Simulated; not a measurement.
**MoSe (NiAs type): which electronic and magnetic state is lowest**

Task: compare starts of the moments and shells of MoSe (NiAs type) at a fixed cell. This structure was made by substitution into a known type, so it needn't be the compound's stable form.

Method: DFT PBE, scalar-relativistic, plane waves, PAW.

2 further runs of the same task are left out: 2 that didn't finish. Runs told in other sessions of the task aren't counted.

## 1. The structure to begin with

It takes space group P6_3/mmc (No. 194, hexagonal). Conventional cell: a = 4.073 Å, b = 4.073 Å, c = 5.099 Å, α = 90.00°, β = 90.00°, γ = 120.00°. Mo (site symmetry -3m) is surrounded by 2 Mo at 2.55 Å and 6 Se at 2.67 Å. Se (site symmetry -6m2) is surrounded by 6 Mo at 2.67 Å.

Structure file:

```
Mo Se
1.0
     4.07308    0.00000    0.00000
    -2.03654    3.52739    0.00000
     0.00000    0.00000    5.09853
Mo Se
2 2
Direct
  0.00000 0.00000 0.00000
  0.00000 0.00000 0.50000
  0.33333 0.66667 0.25000
  0.66667 0.33333 0.75000
```

An earlier run at PBE left this cell at 18.313 Å³/atom and 0.00 GPa (10×10×6 mesh), a metal on this mesh, no moment left.

## 2. No spin polarisation

The input, input.yaml:

```yaml
crystal:
  lattice:
    - [4.0730809121, 0.0, 0.0]
    - [-2.0365404561, 3.5273915416, 0.0]
    - [0.0, 0.0, 5.0985318699]
  atoms:
    - { symbol: Mo, position: [0.0, 0.0, 0.0] }
    - { symbol: Mo, position: [0.0, 0.0, 0.5] }
    - { symbol: Se, position: [0.3333333333, 0.6666666667, 0.25] }
    - { symbol: Se, position: [0.6666666667, 0.3333333333, 0.75] }
basis:
  ecutwfc: 420
  ecutrho_ratio: 4
kpoints:
  mp_grid: { grid: [10, 10, 6] }
hamiltonian:
  xc: pbe
scf:
  occupations: { method: gaussian, width: 0.05 }
output:
  forces: true
  stress: true
  eigenvalues: true
```

The run is started by

```sh
$ dft run input.yaml --threads 2 --pin off --max-ram 2662MiB --backend cpu --events-out ev --progress --plain --runs-dir out
```

Standard output, cut to the lines that bear on the results:

```text
Warning: RAYON_NUM_THREADS=2 ignored (pool sized by the plan → 2); use --threads N
[...]
Pseudopotentials: kind: paw
Pseudopotential: Mo, paw, valence charge 14, recommended cutoff 420 eV (normal), Mo.paw
Pseudopotential: Se, paw, valence charge 16, recommended cutoff 420 eV (normal), Se.paw
Functional definition: PBE
[...]
Crystal: 4 atoms, lattice volume = 73.252 Å³
Basis set: ecut = 420 eV, 1421 PW (Γ), exchange–correlation on 60×60×72 points (8 copies of the dense FFT grid, shifted against one another)
Bands: 36, of which v1, the nominal top of the filled ones, is band 30 counted from 1 (29 counted from 0)
Symmetry: 24 space group operations
Space group: P63/mmc (ITA 194), of the structure as read, at distance tolerance 4.2e-5 Å
[...]
SCF converged after 6 iterations
Free energy (F): -20849.856613 eV
[...]
E sigma→0 (E₀):  -20849.854288 eV
Entropy (-TS):   -0.004650 eV (-1.162 meV/atom)
Fermi energy:    15.750658 eV
[...]
--- Forces (eV/Å), atoms counted from 1 ---
  atom   1  Mo     0.00000000     0.00000000     0.00000000
  atom   2  Mo    -0.00000000     0.00000000     0.00000000
  atom   3  Se    -0.00000000    -0.00000000     0.00000000
  atom   4  Se     0.00000000     0.00000000    -0.00000000
[...]
--- Stress (GPa, compression-positive) ---
        0.004242       0.000000       0.000000
        0.000000       0.004242       0.000000
        0.000000       0.000000       0.000704
  P = ⅓ Tr σ = 0.0031 GPa (0.031 kbar)
--- Band table (eV; the first three rows and the last of 56) ---
[...]
```

It took 3 s on 2 threads of Arm Neoverse V2, shared host; peak memory 0.41 GiB.

In short: volume 18.313 Å³/atom, pressure 0.00 GPa, no gap.

## 3. Antiferromagnetic in the cell, signs +-

Edit input.yaml of step 2 so:

```diff
@@ -6,4 +6,4 @@
   atoms:
-    - { symbol: Mo, position: [0.0, 0.0, 0.0] }
-    - { symbol: Mo, position: [0.0, 0.0, 0.5] }
+    - { symbol: Mo, position: [0.0, 0.0, 0.0], spin: 3.0 }
+    - { symbol: Mo, position: [0.0, 0.0, 0.5], spin: -3.0 }
     - { symbol: Se, position: [0.3333333333, 0.6666666667, 0.25] }
@@ -23 +23,8 @@
   eigenvalues: true
+  populations: true
+  write_density: true
+  write_potential: true
+  elf: true
+  volumetric_format: npy
+magnetization:
+  spin_polarized: true
```

The run is started by

```sh
$ dft run input.yaml --threads 2 --pin off --max-ram 2662MiB --backend cpu --events-out ev --progress --plain --runs-dir out
```

Standard output, cut to the lines that bear on the results:

```text
Warning: RAYON_NUM_THREADS=2 ignored (pool sized by the plan → 2); use --threads N
[...]
Pseudopotentials: kind: paw
Pseudopotential: Mo, paw, valence charge 14, recommended cutoff 420 eV (normal), Mo.paw
Pseudopotential: Se, paw, valence charge 16, recommended cutoff 420 eV (normal), Se.paw
Functional definition: PBE
[...]
Crystal: 4 atoms, lattice volume = 73.252 Å³
Basis set: ecut = 420 eV, 1421 PW (Γ), exchange–correlation on 60×60×72 points (8 copies of the dense FFT grid, shifted against one another)
[...]
WARN: the starting moments were not kept: the SCF closed with an absolute magnetisation of 1.1e-5 μB, where they sum to 6 μB in size (2 sites). That is at most 0.1 of that sum. Measured as dr2_m measures the in/out step, that magnetisation stands 1.7e-11 eV from none, at or under the [...]
  atom   2  Mo     0.00000000     0.00000000     0.00000000
  atom   3  Se    -0.00000000    -0.00000000    -0.00001419
  atom   4  Se     0.00000000     0.00000000     0.00001419
[...]
--- Stress (GPa, compression-positive) ---
        0.004121      -0.000000      -0.000000
        0.000000       0.004121      -0.000000
       -0.000000       0.000000       0.001999
  P = ⅓ Tr σ = 0.0034 GPa (0.034 kbar)
--- Band table (eV; the first three rows and the last of 144) ---
[...]
--- Löwdin populations: 4 sites ---
  site symbol       q [e]    m [muB]
     0     Mo     13.8722    -0.0000
     1     Mo     13.8721     0.0000
     2     Se     16.0149     0.0000
     3     Se     16.0149     0.0000
  spilling = 0.003765 (of n_electrons = 60.000000)
```

It took 44 s on 2 threads of Arm Neoverse V2, shared host; peak memory 0.71 GiB.

This gives: volume 18.313 Å³/atom, pressure 0.00 GPa, no gap, no moment left.

Density in a lattice plane of the grid's cell (edges 4.07 and 5.10 Å, at 0.000 of the third edge), which holds Mo.

Ten even steps from '0' (0.13 e/Å³) to '9' (6.54 e/Å³):
```
99741000000000001479
76421000000000001246
32100000000000000012
10000000000000000000
00000000000000000000
10000000000000000000
32100000000000000012
76421000000000001246
99741000000000001479
99952000000000002599
99741000000000001479
76421000000000001246
32100000000000000012
10000000000000000000
00000000000000000000
10000000000000000000
32100000000000000012
76421000000000001246
99741000000000001479
99952000000000002599
```
Columns run along the first of these edges and rows up along the second, over one cell in 20 and 20 even steps from the bottom left corner. Atoms in the plane (fractional): Mo at (0.00, 0.00), Mo at (0.00, 0.50).

ELF in the same plane.

Ten even steps from ' ' (0.15) to '@' (0.74):
```
**##@@@@++..                  ..++@@@@##
@@@@%%**::    ..::::::::::..    ::**%%@@
%%##++::    ..--==========--..    ::++##
==--::....::--++++++++++++++--::....::--
----::::::--==++**********++==--::::::--
==--::....::--++++++++++++++--::....::--
%%##++::    ..--==========--..    ::++##
@@@@%%**::    ..::::::::::..    ::**%%@@
**##@@@@++..                  ..++@@@@##
..==@@@@##::                  ::##@@@@==
**##@@@@++..                  ..++@@@@##
@@@@%%**::    ..::::::::::..    ::**%%@@
%%##++::    ..--==========--..    ::++##
==--::....::--++++++++++++++--::....::--
----::::::--==++**********++==--::::::--
==--::....::--++++++++++++++--::....::--
%%##++::    ..--==========--..    ::++##
@@@@%%**::    ..::::::::::..    ::**%%@@
**##@@@@++..                  ..++@@@@##
..==@@@@##::                  ::##@@@@==
```
Columns run along the first of these edges and rows up along the second, over one cell in 20 and 20 even steps from the bottom left corner. Atoms in the plane (fractional): Mo at (0.00, 0.00), Mo at (0.00, 0.50).

Both are smooth fields of the valence electrons: close to the nuclei they are not physical.

Outside the cores ELF peaks at 0.80 in the shell around Se, 0.9 Å from Se.

ELF in the plane through atom 1 (Mo) and two of its nearest Se neighbours, 7.2 Å on a side, that atom in the middle and its first bond to the right.

Ten even steps from ' ' (0.09) to '@' (0.79):
```
##%%%%@@@@##==......--##%%%%%%##**==--::::::......
%%@@@@@@@@%%++....--##@@@@####@@@@##--..++%%%%%%##
++%%@@%%%%**--    ==%%@@++....##@@%%--..**%%++**%%
..==****++--..    --##@@**::--##@@%%--..##%%**##%%
........          --**@@@@@@@@@@%%**::..==######**
........      ....::==**%%@@@@##++::......    ....
::==****++==--::----::....::::::....::++**##**==--
##@@@@@@%%%%##==::::--======::....--##%%@@@@@@@@##
%%@@##++**@@@@**..::##@@%%@@##::..**@@@@**++##%%%%
%%%%--  ::%%@@##..::####::####::..##@@%%::  --%%%%
%%%%##++**@@@@**..::##@@%%@@##::..**@@@@**++##@@%%
##@@@@@@@@%%##--....::======--::::==##%%%%@@@@@@##
--==**##**++::....::::::....::----::--==++****==::
....    ......::++##@@@@%%**==::....      ........
**######==..::**%%@@@@@@@@@@**--          ........
%%##**%%##..--%%@@##--::**@@##--    ..--++****==..
%%**++%%**..--%%@@##....++@@%%==    --**%%%%@@%%++
##%%%%%%++..--##@@@@####@@@@##--....++%%@@@@@@@@%%
......::::::--==**##%%%%%%##--......==##@@@@%%%%##
```
Atoms in the plane (Å from the middle): Se (0.4, 2.6), Se (-2.7, 0.0), Mo (3.1, 2.6), Se (2.7, 0.0), Mo (0.0, 0.0), Se (-0.4, -2.6), Mo (-3.1, -2.6).

(Continued in part 2 of 3.)
